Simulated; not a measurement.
A first try at a single point from an input written key by key of CH8O2Si2, SMILES O[SiH2]C[SiH2]O, using the program through its Python package.

`run_deck.py`
```python
"""Run CH8O2Si2 from an input written out key by key."""

import dft as az

deck = {
    "crystal": {
        "periodic": [False, False, False],
        "atoms": [
            {"symbol": "O", "position_ang": [-2.0567, 1.8286, 0.8369]},
            {"symbol": "Si", "position_ang": [-1.3056, 0.4213, 0.7044]},
            {"symbol": "C", "position_ang": [0.0777, 0.511, -0.4914]},
            {"symbol": "Si", "position_ang": [0.9536, -1.1559, -0.4856]},
            {"symbol": "O", "position_ang": [2.1848, -1.2608, -1.5263]},
            {"symbol": "H", "position_ang": [-1.6887, 2.5674, 1.3782]},
            {"symbol": "H", "position_ang": [-0.7838, 0.1184, 2.0719]},
            {"symbol": "H", "position_ang": [-2.249, -0.5872, 0.2958]},
            {"symbol": "H", "position_ang": [-0.2335, 0.7971, -1.4373]},
            {"symbol": "H", "position_ang": [0.836, 1.2717, -0.1445]},
            {"symbol": "H", "position_ang": [1.3889, -1.4948, 0.8865]},
            {"symbol": "H", "position_ang": [-0.069, -2.2001, -0.8777]},
            {"symbol": "H", "position_ang": [2.9657, -0.8515, -1.1962]},
        ],
    },
    "basis": {"gaussian": {"orbitals": "def2-SVP"}},
    "hamiltonian": {"xc": "b3lyp"},
    "method": 1,
}
session = az.Session.from_dict(deck)
summary = session.plan(threads=1).execute().report

for key in ("converged", "free_energy_ev", "reference_energy_ev", "n_frozen", "n_occupied", "n_virtual"):
    print(f"{key:22s} {summary[key]}")
symbols = ["O", "Si", "C", "Si", "O", "H", "H", "H", "H", "H", "H", "H", "H"]
state = summary["mean_field"]["state"]
print(f"mean field: {state['energy']['hartree']:.7f} Ha, <S^2> = {abs(state['spin_squared']):.4f}, stability: {state.get('stability', {}).get('kind')}")
```

Running `python run_deck.py` prints:
```text
Traceback (most recent call last):
  File "run_deck.py", line 28, in <module>
    session = az.Session.from_dict(deck)
dft.RefusalError: method: unknown field `method`, expected one of crystal, accuracy, basis, kpoints, hamiltonian, magnetization, projection, total_charge, correlation, batch, efield, external_charges, scf, relax, neb, saddle, md, ramp, phonons, dielectric, real_time, elastic, magnetic_configurations, gw, evaluate, workflow, output, checkpoint, execution
```

What is wrong, and how is it mended?

The fault: unknown key. The change:

```diff
--- before
+++ after
@@ -25,3 +25,2 @@
     "hamiltonian": {"xc": "b3lyp"},
-    "method": 1,
 }
```

The mended script runs so:

```console
$ python run_deck.py
converged              True
free_energy_ev         -21010.76454607004
reference_energy_ev    -21010.76454607004
n_frozen               0
n_occupied             [29, 29]
n_virtual              [89, 89]
mean field: -772.1313555 Ha, <S^2> = 0.0000, stability: minimum
```

Caveats:
- Total energies depend on the basis set; only differences at equal settings carry meaning.
- The geometry is a force-field or estimated start, not a minimum of this method, and the basis set is short of its limit.
- b3lyp holds the VWN-RPA fit, as in Gaussian; the form of ORCA and Turbomole is b3lyp5.
- Timing: 3.7 s on 1 thread of Arm Neoverse V2 (shared host), peak memory 0.28 GiB.
